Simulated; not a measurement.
# Li2AgPd: what a guessed cell relaxes into

Where does this trial cell of Li2AgPd go when cell and atoms are let free?

Computed with an electronic-structure code (DFT PBE, scalar-relativistic, plane waves, PAW, unless a step's input says otherwise).

### 1 The system as given

Symmetry: P6/mmm, No. 191, hexagonal system. The conventional cell has a = 4.008 Å, b = 4.008 Å, c = 4.746 Å, α = 90.00°, β = 90.00°, γ = 120.00°. Around Li (site symmetry -6m2) lie 3 Li at 2.31 Å and 3 Ag at 2.31 Å. Ag (site symmetry 6/mmm) has 6 Li at 2.31 Å and 2 Pd at 2.37 Å as nearest neighbours. Pd (site symmetry 6/mmm) is surrounded by 2 Ag at 2.37 Å.

As a file:

```cif
data_structure
_symmetry_space_group_name_H-M 'P 1'
_symmetry_Int_Tables_number 1
_cell_length_a 4.0084
_cell_length_b 4.0084
_cell_length_c 4.7455
_cell_angle_alpha 90.000
_cell_angle_beta 90.000
_cell_angle_gamma 120.000
_cell_volume 66.03
loop_
_atom_site_label
_atom_site_type_symbol
_atom_site_fract_x
_atom_site_fract_y
_atom_site_fract_z
_atom_site_occupancy
Li1 Li 0.33333 0.66667 0.50000 1
Li2 Li 0.66667 0.33333 0.50000 1
Ag1 Ag 0.00000 0.00000 0.50000 1
Pd1 Pd 0.00000 0.00000 0.00000 1
```

A structure generator made this guess: random cell by space group and Wyckoff sites (P6/mmm, No. 191). Lengths come from tabulated atomic sizes and are only a guess.

### 2 Probe: one point on a coarse mesh

The input, input.yaml:

```yaml
crystal:
  lattice:
    - [4.00844466, 0.0, 0.0]
    - [-2.00422233, 3.4714149, 0.0]
    - [0.0, 0.0, 4.7455171]
  atoms:
    - { symbol: Li, position: [0.33333333, 0.66666667, 0.5] }
    - { symbol: Li, position: [0.66666667, 0.33333333, 0.5] }
    - { symbol: Ag, position: [0.0, 0.0, 0.5] }
    - { symbol: Pd, position: [0.0, 0.0, 0.0] }
basis:
  ecutwfc: 420
kpoints:
  mp_grid: { grid: [6, 6, 4] }
hamiltonian:
  xc: pbe
scf:
  occupations: { method: gaussian, width: 0.1 }
  lower_state_search: "off"
output:
  forces: true
  stress: true
  eigenvalues: true
```

Started as:

```
dft run input.yaml --threads 1 --pin off --max-ram 2560MiB --backend cpu --events-out ev --progress --plain --runs-dir out
```

The program printed, shortened:

```text
Warning: RAYON_NUM_THREADS=1 ignored (pool sized by the plan → 1); use --threads N
[...]
Pseudopotentials: kind: paw
Pseudopotential: Li, paw, valence charge 3, recommended cutoff 420 eV (normal), Li.paw
Pseudopotential: Ag, paw, valence charge 19, recommended cutoff 420 eV (normal), Ag.paw
Pseudopotential: Pd, paw, valence charge 18, recommended cutoff 420 eV (normal), Pd.paw
Functional definition: PBE
[...]
Crystal: 4 atoms, lattice volume = 66.034 Å³
Basis set: ecut = 420 eV, 1323 PW (Γ), exchange–correlation on 54×54×64 points (8 copies of the dense FFT grid, shifted against one another)
Bands: 26, of which v1, the nominal top of the filled ones, is band 22 counted from 1 (21 counted from 0)
Symmetry: 24 space group operations
Space group: P6/mmm (ITA 191), of the structure as read, at distance tolerance 4.0e-5 Å
k-points: 21 of 144
[...]
SCF iter   1: F=—  HF=-14970.109750 eV  |F-HF|=—  |Δ(HF+E_count)|=         —  Δρ=1.00e-2  dr2=5.66e-2  ethr=1.77e-3  ⟨swp⟩=5.7  Hψ=2160  notcnv=0
[...]
SCF iter   8: F=-14970.101088 eV  HF=-14970.101088 eV  |F-HF|=1.34e-8  |Δ(HF+E_count)|=   4.72e-8  Δρ=4.69e-6  dr2=3.03e-8  ethr=2.33e-10  ⟨swp⟩=5.2  Hψ=1889  notcnv=0
[...]
SCF converged after 8 iterations
Free energy (F): -14970.101088 eV
[...]
E sigma→0 (E₀):  -14970.094891 eV
Entropy (-TS):   -0.012393 eV (-3.098 meV/atom)
Fermi energy:    9.425113 eV
[...]
--- Forces (eV/Å), atoms counted from 1 ---
  atom   1  Li     0.00000000    -0.00000000     0.00000000
  atom   2  Li     0.00000000     0.00000000     0.00000000
  atom   3  Ag    -0.00000000     0.00000000     0.00000000
  atom   4  Pd    -0.00000000     0.00000000     0.00000000
[...]
--- Stress (GPa, compression-positive) ---
       16.598178      -0.000000       0.000000
       -0.000000      16.598178       0.000000
        0.000000       0.000000      23.520145
  P = ⅓ Tr σ = 18.9055 GPa (189.055 kbar)
--- Band table (eV; the first three rows and the last of 21) ---
  k-point 0: bands = ["-83.6257", "-74.0397", "-47.1666", "-47.1666", "-47.0478", "-40.0945", "-39.6591", "-39.6591", "-37.2731", "-37.1137", "2.5552", "3.2523", "3.2523", "3.6073", "3.6073", "3.9680", "7.7036", "7.9564", "7.9564", "8.3927", "8.3927", "9.5278", "14.0793", "14.0793", [...]
[...]
```

It took 2.4 s on 1 thread of Intel Xeon Platinum 8488C (Sapphire Rapids), shared host; peak memory 0.41 GiB.

Read-out: pressure 18.9 GPa, largest force 0.00 eV/Å, gap on this mesh none (metal). A guess like this is first relaxed loosely on the coarse mesh.

### 3 Rough relaxation on the coarse mesh

input.yaml: that of step 2 with these lines changed.

```diff
@@ -23 +23,6 @@
   eigenvalues: true
+relax:
+  adjacent_minimum: "off"
+  f_tol: 0.04
+  max_steps: 70
+  cell: { stress_tol: 0.4 }
```

Started as:

```
dft run input.yaml --threads 1 --pin off --max-ram 2560MiB --backend cpu --events-out ev --progress --plain --runs-dir out
```

The program printed:

```text
Warning: RAYON_NUM_THREADS=1 ignored (pool sized by the plan → 1); use --threads N
Engine: dft, x86_64-unknown-linux-gnu
[... 5 set-up lines as earlier in the session ...]
  parameter kappa = 0.804
  parameter beta = 0.06672455060314922
  exchange = pbe_x(kappa = kappa, mu = beta*pi^2/3)
  correlation = pbe_c(beta = beta)
Crystal: 4 atoms, lattice volume = 66.034 Å³
Basis set: ecut = 420 eV, 1323 PW (Γ), exchange–correlation on 54×54×64 points (8 copies of the dense FFT grid, shifted against one another)
Bands: 26, of which v1, the nominal top of the filled ones, is band 22 counted from 1 (21 counted from 0)
[... 2 set-up lines as earlier in the session ...]
k-points: 21 of 144
Non-local potential: Li, projectors of the file, l = 0: 3, l = 1: 2, l = 2: 1
Non-local potential: Ag, projectors of the file, l = 0: 3, l = 1: 2, l = 2: 2, l = 3: 1
Non-local potential: Pd, projectors of the file, l = 0: 2, l = 1: 2, l = 2: 2, l = 3: 1
PAW form: soft (Blöchl's): semilocal exchange-correlation on the pseudo side does not see the compensation charge
PAW one-centre angular grid: Li, 110 points (default); XC on 64 Gauss nodes
PAW one-centre angular grid: Ag, 590 points (default); XC on 64 Gauss nodes
PAW one-centre angular grid: Pd, 590 points (default); XC on 64 Gauss nodes
Initial density: superposition of atomic densities (neutral atoms: chi_scale 0, normalization atom), corrected by the library's trained network
Initial wavefunctions: pseudopotential atomic-orbital guess
Functional: x = pbe(κ = 0.804, μ = 0.2195149727645171), c = pbe(β = 0.06672455060314922)
SCF iter   1: F=—  HF=-14970.109743 eV  |F-HF|=—  |Δ(HF+E_count)|=         —  Δρ=1.00e-2  dr2=5.66e-2  ethr=1.77e-3  ⟨swp⟩=5.7  Hψ=2164  notcnv=0
preconditioner: auto → Kerker (q_TF=auto, 2.540 Å⁻¹)  [metal: Δε(μ)=0.042 eV  Ē_g=7.230 eV  σ=0.100 eV  W_gap=0.23  n_scr=20 (ndim 8)  ℏωp=21.9 eV  f_vac=0.006  D(μ)=2.61/eV (n_scr^D=22)]
SCF iter   2: F=—  HF=-14970.102989 eV  |F-HF|=—  |Δ(HF+E_count)|=   6.75e-3  Δρ=4.85e-3  dr2=1.28e-2  ethr=1.32e-4  ⟨swp⟩=1.0  Hψ=714  notcnv=0
SCF iter   3: F=—  HF=-14970.101168 eV  |F-HF|=—  |Δ(HF+E_count)|=   1.82e-3  Δρ=9.99e-4  dr2=1.17e-3  ethr=2.97e-5  ⟨swp⟩=1.7  Hψ=560  notcnv=0
SCF iter   4: F=—  HF=-14970.101123 eV  |F-HF|=—  |Δ(HF+E_count)|=   4.46e-5  Δρ=4.11e-4  dr2=2.29e-4  ethr=2.72e-6  ⟨swp⟩=1.5  Hψ=563  notcnv=0
SCF iter   5: F=—  HF=-14970.101129 eV  |F-HF|=—  |Δ(HF+E_count)|=   5.48e-6  Δρ=1.33e-4  dr2=2.10e-5  ethr=5.33e-7  ⟨swp⟩=2.1  Hψ=699  notcnv=0
SCF iter   6: F=—  HF=-14970.101088 eV  |F-HF|=—  |Δ(HF+E_count)|=   4.03e-5  Δρ=5.64e-5  dr2=3.37e-6  ethr=4.87e-8  ⟨swp⟩=2.8  Hψ=949  notcnv=0
SCF iter   7: F=—  HF=-14970.101088 eV  |F-HF|=—  |Δ(HF+E_count)|=   2.37e-7  Δρ=1.45e-5  dr2=4.23e-7  ethr=7.83e-9  ⟨swp⟩=2.0  Hψ=711  notcnv=0
SCF iter   8: F=-14970.101088 eV  HF=-14970.101088 eV  |F-HF|=1.34e-8  |Δ(HF+E_count)|=   4.72e-8  Δρ=4.69e-6  dr2=3.03e-8  ethr=2.33e-10  ⟨swp⟩=5.2  Hψ=1891  notcnv=0
SCF 1 converged in 8 iterations: F = -14970.101088 eV  dr2 = 3.03e-8
relax step   1: F+E_penalty+E_count = -14970.10108818 eV  Δ(F+E_penalty+E_count) = +0.000e0 eV  max|allowed force component| = 1.850e-17 eV/Å  Δτ_max = 0.0000 Å  P = +18.906 GPa  Ω = 66.034 Å³  (8 SCF iters, dr2 threshold 1.00e-7 eV, accepted)
Crystal: 4 atoms, lattice volume = 74.569 Å³
Basis set: ecut = 420 eV, 1427 PW (Γ), exchange–correlation on 54×54×64 points (8 copies of the dense FFT grid, shifted against one another)
Initial density: handed on by an earlier stage of this run
Initial wavefunctions: those handed on with the density
iter 1 solved again at ethr=1.87e-3 eV; its pass at ethr=3.10e-3 eV (dr2=8.05e-1 eV) is discarded
SCF iter   1: F=—  HF=-14970.940106 eV  |F-HF|=—  |Δ(HF+E_count)|=         —  Δρ=2.14e-2  dr2=8.12e-1  ethr=1.87e-3  ⟨swp⟩=1.0  Hψ=2654  notcnv=0
preconditioner: auto → Kerker (q_TF=auto, 2.489 Å⁻¹)  [metal: Δε(μ)=0.075 eV  Ē_g=6.883 eV  σ=0.100 eV  W_gap=0.40  n_scr=20 (ndim 8)  ℏωp=20.6 eV  f_vac=0.010  D(μ)=2.10/eV (n_scr^D=20)]
SCF iter   2: F=—  HF=-14970.821281 eV  |F-HF|=—  |Δ(HF+E_count)|=   1.19e-1  Δρ=1.06e-2  dr2=6.92e-2  ethr=1.87e-3  ⟨swp⟩=2.0  Hψ=743  notcnv=0
SCF iter   3: F=—  HF=-14970.808799 eV  |F-HF|=—  |Δ(HF+E_count)|=   1.25e-2  Δρ=4.46e-3  dr2=3.58e-2  ethr=1.61e-4  ⟨swp⟩=2.0  Hψ=802  notcnv=0
SCF iter   4: F=—  HF=-14970.800983 eV  |F-HF|=—  |Δ(HF+E_count)|=   7.82e-3  Δρ=2.35e-3  dr2=7.92e-3  ethr=8.33e-5  ⟨swp⟩=1.3  Hψ=562  notcnv=0
SCF iter   5: F=—  HF=-14970.798524 eV  |F-HF|=—  |Δ(HF+E_count)|=   2.46e-3  Δρ=7.20e-4  dr2=7.50e-4  ethr=1.84e-5  ⟨swp⟩=2.1  Hψ=751  notcnv=0
SCF iter   6: F=—  HF=-14970.798308 eV  |F-HF|=—  |Δ(HF+E_count)|=   2.15e-4  Δρ=2.38e-4  dr2=1.24e-4  ethr=1.74e-6  ⟨swp⟩=2.3  Hψ=764  notcnv=0
SCF iter   7: F=—  HF=-14970.798310 eV  |F-HF|=—  |Δ(HF+E_count)|=   1.66e-6  Δρ=1.03e-4  dr2=1.49e-5  ethr=2.87e-7  ⟨swp⟩=2.0  Hψ=642  notcnv=0
SCF iter   8: F=—  HF=-14970.798311 eV  |F-HF|=—  |Δ(HF+E_count)|=   8.17e-7  Δρ=2.95e-5  dr2=1.10e-6  ethr=3.46e-8  ⟨swp⟩=2.0  Hψ=657  notcnv=0
SCF iter   9: F=-14970.798311 eV  HF=-14970.798311 eV  |F-HF|=9.51e-9  |Δ(HF+E_count)|=   1.85e-7  Δρ=6.06e-6  dr2=4.34e-8  ethr=9.30e-10  ⟨swp⟩=5.8  Hψ=2157  notcnv=0
SCF 2 converged in 9 iterations: F = -14970.798311 eV  dr2 = 4.34e-8
relax step   2: F+E_penalty+E_count = -14970.79831108 eV  Δ(F+E_penalty+E_count) = -6.972e-1 eV  max|allowed force component| = 2.718e-17 eV/Å  Δτ_max = 0.0000 Å  P = +8.340 GPa  Ω = 74.569 Å³  energy of the carried Pulay correction = -2.060e-3 eV  (9 SCF iters, dr2 threshold 4.00e-7 eV, accepted)
Crystal: 4 atoms, lattice volume = 82.893 Å³
Basis set: ecut = 420 eV, 1643 PW (Γ), exchange–correlation on 54×54×64 points (8 copies of the dense FFT grid, shifted against one another)
iter 1 solved again at ethr=1.72e-3 eV; its pass at ethr=3.10e-3 eV (dr2=7.39e-1 eV) is discarded
SCF iter   1: F=—  HF=-14971.256515 eV  |F-HF|=—  |Δ(HF+E_count)|=         —  Δρ=1.90e-2  dr2=7.43e-1  ethr=1.72e-3  ⟨swp⟩=1.0  Hψ=2686  notcnv=0
preconditioner: auto → LDOS  [insulator: Δε(μ)=0.208 eV  Ē_g=6.505 eV  σ=0.100 eV  W_gap=0.61  n_scr=20 (ndim 8)  ℏωp=19.6 eV  f_vac=0.029  D(μ)=2.18/eV (n_scr^D=20)  ε∞_Penn≈10.0  β→1.0]
SCF iter   2: F=—  HF=-14971.277217 eV  |F-HF|=—  |Δ(HF+E_count)|=   2.07e-2  Δρ=3.48e-2  dr2=1.28e0  ethr=1.72e-3  ⟨swp⟩=2.5  Hψ=828  notcnv=0
SCF iter   3: F=—  HF=-14971.142363 eV  |F-HF|=—  |Δ(HF+E_count)|=   1.35e-1  Δρ=1.18e-2  dr2=1.15e-1  ethr=1.72e-3  ⟨swp⟩=2.0  Hψ=789  notcnv=0  defer=1
SCF iter   4: F=—  HF=-14971.131481 eV  |F-HF|=—  |Δ(HF+E_count)|=   1.09e-2  Δρ=4.29e-3  dr2=2.39e-2  ethr=2.67e-4  ⟨swp⟩=2.6  Hψ=945  notcnv=0  defer=3
SCF iter   5: F=—  HF=-14971.128400 eV  |F-HF|=—  |Δ(HF+E_count)|=   3.08e-3  Δρ=1.60e-3  dr2=3.59e-3  ethr=5.57e-5  ⟨swp⟩=2.0  Hψ=646  notcnv=0  defer=3
SCF iter   6: F=—  HF=-14971.128058 eV  |F-HF|=—  |Δ(HF+E_count)|=   3.42e-4  Δρ=2.42e-4  dr2=1.34e-4  ethr=8.34e-6  ⟨swp⟩=1.8  Hψ=668  notcnv=0  defer=3
SCF iter   7: F=—  HF=-14971.128137 eV  |F-HF|=—  |Δ(HF+E_count)|=   7.89e-5  Δρ=4.43e-5  dr2=1.66e-6  ethr=3.11e-7  ⟨swp⟩=2.1  Hψ=682  notcnv=0  defer=3
SCF iter   8: F=-14971.128138 eV  HF=-14971.128138 eV  |F-HF|=2.88e-8  |Δ(HF+E_count)|=   9.50e-7  Δρ=9.49e-6  dr2=1.02e-7  ethr=9.30e-10  ⟨swp⟩=5.9  Hψ=2408  notcnv=0
SCF 3 converged in 8 iterations: F = -14971.128138 eV  dr2 = 1.02e-7
relax step   3: F+E_penalty+E_count = -14971.12813820 eV  Δ(F+E_penalty+E_count) = -3.298e-1 eV  max|allowed force component| = 5.782e-18 eV/Å  Δτ_max = 0.0000 Å  P = +3.347 GPa  Ω = 82.893 Å³  energy of the carried Pulay correction = -3.712e-3 eV  (8 SCF iters, dr2 threshold 4.00e-7 eV, accepted)
[... 13 lines left out ...]
relax step   4: F+E_penalty+E_count = -14971.22702415 eV  Δ(F+E_penalty+E_count) = -9.889e-2 eV  max|allowed force component| = 1.156e-18 eV/Å  Δτ_max = 0.0000 Å  P = +0.250 GPa  Ω = 90.054 Å³  energy of the carried Pulay correction = -4.963e-3 eV  (8 SCF iters, dr2 threshold 4.00e-7 eV, accepted)
[... 11 lines left out ...]
relax step   5: F+E_penalty+E_count = -14971.22937519 eV  Δ(F+E_penalty+E_count) = -2.351e-3 eV  max|allowed force component| = 5.999e-18 eV/Å  Δτ_max = 0.0000 Å  P = -0.084 GPa  Ω = 91.044 Å³  energy of the carried Pulay correction = -5.113e-3 eV  (6 SCF iters, dr2 threshold 4.00e-7 eV, accepted)
[... 12 lines left out ...]
relax step   6: F+E_penalty+E_count = -14971.26958209 eV  Δ(F+E_penalty+E_count) = -4.021e-2 eV  max|allowed force component| = 4.626e-18 eV/Å  Δτ_max = 0.0000 Å  P = +0.888 GPa  Ω = 91.044 Å³  stress off target by 1.27e0 GPa  SCF on the basis re-selected at this cell (its energy is not comparable with the rows above)  (7 SCF iters)
[... 13 lines left out ...]
relax step   7: F+E_penalty+E_count = -14971.28290662 eV  Δ(F+E_penalty+E_count) = -1.332e-2 eV  max|allowed force component| = 1.156e-18 eV/Å  Δτ_max = 0.0000 Å  P = +0.458 GPa  Ω = 93.354 Å³  energy of the carried Pulay correction = -3.573e-4 eV  (7 SCF iters, dr2 threshold 4.00e-7 eV, accepted)
[... 11 lines left out ...]
relax step   8: F+E_penalty+E_count = -14971.28606079 eV  Δ(F+E_penalty+E_count) = -3.154e-3 eV  max|allowed force component| = 1.247e-18 eV/Å  Δτ_max = 0.0000 Å  P = +0.074 GPa  Ω = 95.297 Å³  energy of the carried Pulay correction = -7.226e-4 eV  (6 SCF iters, dr2 threshold 4.00e-7 eV, accepted)
iter 1 solved again at ethr=4.10e-8 eV; its pass at ethr=3.10e-3 eV (dr2=1.76e-5 eV) is discarded
SCF iter   1: F=—  HF=-14971.285970 eV  |F-HF|=—  |Δ(HF+E_count)|=         —  Δρ=1.64e-4  dr2=1.86e-6  ethr=4.10e-8  ⟨swp⟩=3.2  Hψ=3532  notcnv=0
preconditioner: auto → LDOS  [insulator: Δε(μ)=0.136 eV  Ē_g=5.788 eV  σ=0.100 eV  W_gap=0.66  n_scr=20 (ndim 8)  ℏωp=18.2 eV  f_vac=0.093  D(μ)=2.19/eV (n_scr^D=20)  ε∞_Penn≈10.9  β→1.0]
SCF iter   2: F=—  HF=-14971.286535 eV  |F-HF|=—  |Δ(HF+E_count)|=   5.66e-4  Δρ=4.81e-5  dr2=1.73e-6  ethr=4.32e-9  ⟨swp⟩=2.0  Hψ=1004  notcnv=0
SCF iter   3: F=—  HF=-14971.286532 eV  |F-HF|=—  |Δ(HF+E_count)|=   3.45e-6  Δρ=2.08e-5  dr2=2.73e-7  ethr=4.02e-9  ⟨swp⟩=2.0  Hψ=938  notcnv=0
SCF iter   4: F=—  HF=-14971.286535 eV  |F-HF|=—  |Δ(HF+E_count)|=   2.69e-6  Δρ=5.14e-6  dr2=1.51e-8  ethr=6.34e-10  ⟨swp⟩=2.0  Hψ=671  notcnv=0
SCF iter   5: F=—  HF=-14971.286535 eV  |F-HF|=—  |Δ(HF+E_count)|=   2.74e-7  Δρ=2.15e-6  dr2=5.65e-9  ethr=3.50e-11  ⟨swp⟩=2.0  Hψ=785  notcnv=0
SCF iter   6: F=-14971.286535 eV  HF=-14971.286535 eV  |F-HF|=1.79e-9  |Δ(HF+E_count)|=   1.66e-9  Δρ=3.90e-7  dr2=1.33e-10  ethr=5.95e-12  ⟨swp⟩=4.0  Hψ=1719  notcnv=0
SCF 9 converged in 6 iterations: F = -14971.286535 eV  dr2 = 1.33e-10
relax step   9: F+E_penalty+E_count = -14971.28653496 eV  Δ(F+E_penalty+E_count) = -4.742e-4 eV  max|allowed force component| = 1.301e-18 eV/Å  Δτ_max = 0.0000 Å  P = +0.056 GPa  Ω = 95.297 Å³  stress off target by 1.18e-1 GPa  SCF on the basis re-selected at this cell (its energy is not comparable with the rows above)  (6 SCF iters)
basis re-selected at this cell: Δ(F+E_penalty+E_count) = -4.742e-4 eV, ΔP = -0.018 GPa vs the last step (what re-selecting the basis moved, of the pressure what is left beyond the Pulay correction that the steps carried, after the strain that the cell walked since its last selection, with what the two solves' SCF thresholds leave and, on support functions, any second-order correction that the steps lacked; it is no measure of the basis error at this ecutwfc). This SCF's stress stands 1.18e-1 GPa from its target on what of the cell is left free (relax.cell.stress_tol is 4.00e-1 GPa) and its largest allowed force component is 1.30e-18 eV/Å (relax.f_tol is 4.00e-2 eV/Å): within both
SCF converged after 6 iterations
Free energy (F): -14971.286535 eV
Harris-Foulkes:  -14971.286535 eV  (|F-HF|=1.79e-9)
Internal energy: -14971.275578 eV  (E = F + TS)
E sigma→0 (E₀):  -14971.281057 eV
Entropy (-TS):   -0.010957 eV (-2.739 meV/atom)
Fermi energy:    5.492425 eV
--- Per-component energies (eV) ---
  E_band       = -999.306011
  E_kinetic    = 1086.543698
  E_local      = -7513.983416  (includes V_loc(G=0)·N_el)
  E_nonlocal   = 231.601856
  E_hartree    = 3218.244534
  E_xc         = -372.370179
  E_vxc        = -470.365585  (∫ρ·V_xc dr)
  E_paw        = -7695.984150  (= ΣΔE_a)
  E_vpaw       = -769.592075  (= ΣTr[D̂ρ^β])
  E_aug_tail   = 0.000560  (compensation charges beyond the density's cutoff)
  E_ewald      = -3925.328481
  E_smearing   = -0.010957  (= −TS)
  E_closure    = 0.000000  (closes the sum)
  Σ components = -14971.286535   (vs F -14971.286535, Δ=0.00e0)
--- Forces (eV/Å), atoms counted from 1 ---
  atom   1  Li    -0.00000000     0.00000000     0.00000000
  atom   2  Li     0.00000000    -0.00000000     0.00000000
  atom   3  Ag    -0.00000000     0.00000000     0.00000000
  atom   4  Pd    -0.00000000     0.00000000     0.00000000
  max |Σ_I F_I| component: 5.78e-19 eV/Å
--- Stress (GPa, compression-positive) ---
        0.024948      -0.000000      -0.000000
       -0.000000       0.024948      -0.000000
       -0.000000      -0.000000       0.118412
  P = ⅓ Tr σ = 0.0561 GPa (0.561 kbar)
--- Band table (eV; the first three rows and the last of 21) ---
  k-point 0: bands = ["-86.7877", "-77.5684", "-50.2840", "-50.2840", "-50.2261", "-43.5905", "-43.2138", "-43.2138", "-41.5403", "-41.5047", "-0.1714", "0.5537", "0.5537", "0.6376", "0.6376", "0.9616", "4.2757", "4.3787", "4.3787", "4.5511", "4.5511", "6.4320", "8.7470", "8.7470", "9.7674", "10.1851"]
  k-point 1: bands = ["-86.7877", "-77.5685", "-50.2839", "-50.2839", "-50.2234", "-43.5955", "-43.2139", "-43.2139", "-41.5403", "-41.5047", "0.2259", "0.5626", "0.5626", "0.7605", "0.7605", "1.2171", "4.0056", "4.1818", "4.1818", "4.3664", "4.3664", "4.8905", "9.3146", "9.3146", "10.2086", "10.2086"]
  k-point 2: bands = ["-86.7876", "-77.5685", "-50.2839", "-50.2839", "-50.2207", "-43.6004", "-43.2140", "-43.2140", "-41.5403", "-41.5047", "0.5716", "0.5716", "0.6152", "0.9019", "0.9019", "2.0308", "3.1790", "3.7362", "3.8324", "3.8324", "4.3541", "4.3541", "9.9844", "9.9844", "10.2334", "10.2334"]
  k-point 20: bands = ["-86.7876", "-77.5685", "-50.2841", "-50.2841", "-50.2207", "-43.6004", "-43.2141", "-43.2141", "-41.5223", "-41.5223", "0.7020", "0.7535", "0.7535", "0.8126", "0.8126", "3.1832", "3.4525", "3.4525", "3.4793", "4.3740", "4.3740", "5.9112", "6.4488", "6.4488", "7.9159", "7.9159"]
--- Relaxed structure (7 steps of the walk, 7 accepted, 2 SCFs on fresh bases) ---
  F+E_penalty+E_count = -14971.28653496 eV   max|allowed force component| = 1.301e-18 eV/Å   (the final SCF, on the basis selected at the relaxed cell)
  cell:  # Å, volume = 95.2967 Å³
    - [4.659996468046547, -5.0932671599809525e-34, 0.0]
    - [-2.3299982340232734, 4.035675322874069, 0.0]
    - [0.0, 0.0, 5.067294208488359]
  atoms:
    - { symbol: Li, position: [0.3333333333333333, 0.6666666666666666, 0.5] }
    - { symbol: Li, position: [0.6666666666666666, 0.3333333333333333, 0.5] }
    - { symbol: Ag, position: [-2.987922142984437e-35, 1.5314703849772246e-35, 0.5] }
    - { symbol: Pd, position: [-4.469750704363962e-35, 2.571714420056093e-35, 0.0] }
```

Run time: 17 s. Hardware: 1 thread of Intel Xeon Platinum 8488C (Sapphire Rapids), shared host; peak memory 0.45 GiB.

Relaxation path:

```csv
step,E - E(step 1) (eV/cell),largest force component (eV/Å),pressure (GPa),volume (Å³)
1,0.0000,0.0000,18.91,66.03
2,-0.6972,0.0000,8.34,74.57
3,-1.0271,0.0000,3.35,82.89
4,-1.1259,0.0000,0.25,90.05
5,-1.1283,0.0000,-0.08,91.04
6,-1.1685,0.0000,0.89,91.04
7,-1.1818,0.0000,0.46,93.35
8,-1.1850,0.0000,0.07,95.30
9,-1.1854,0.0000,0.06,95.30
```

Step 1 is the start. Steps 6, 9 each repeat the geometry before them on a plane-wave basis chosen anew, so the energy can jump there without any move.

|  | before | after | change |
| --- | --- | --- | --- |
| a (Å) | 4.008 | 4.660 | +16.3 % |
| b (Å) | 4.008 | 4.660 | +16.3 % |
| c (Å) | 4.746 | 5.067 | +6.8 % |
| volume (Å³/atom) | 16.51 | 23.82 | +44.3 % |
| shortest distance (Å) | 2.314 | 2.534 | +9.5 % |
| space group (0.01 Å) | P6/mmm | P6/mmm | same |

The run keeps the 24 symmetry operations of the start, so it could not have lowered the symmetry.

(Part 1 of 2 ends here.)
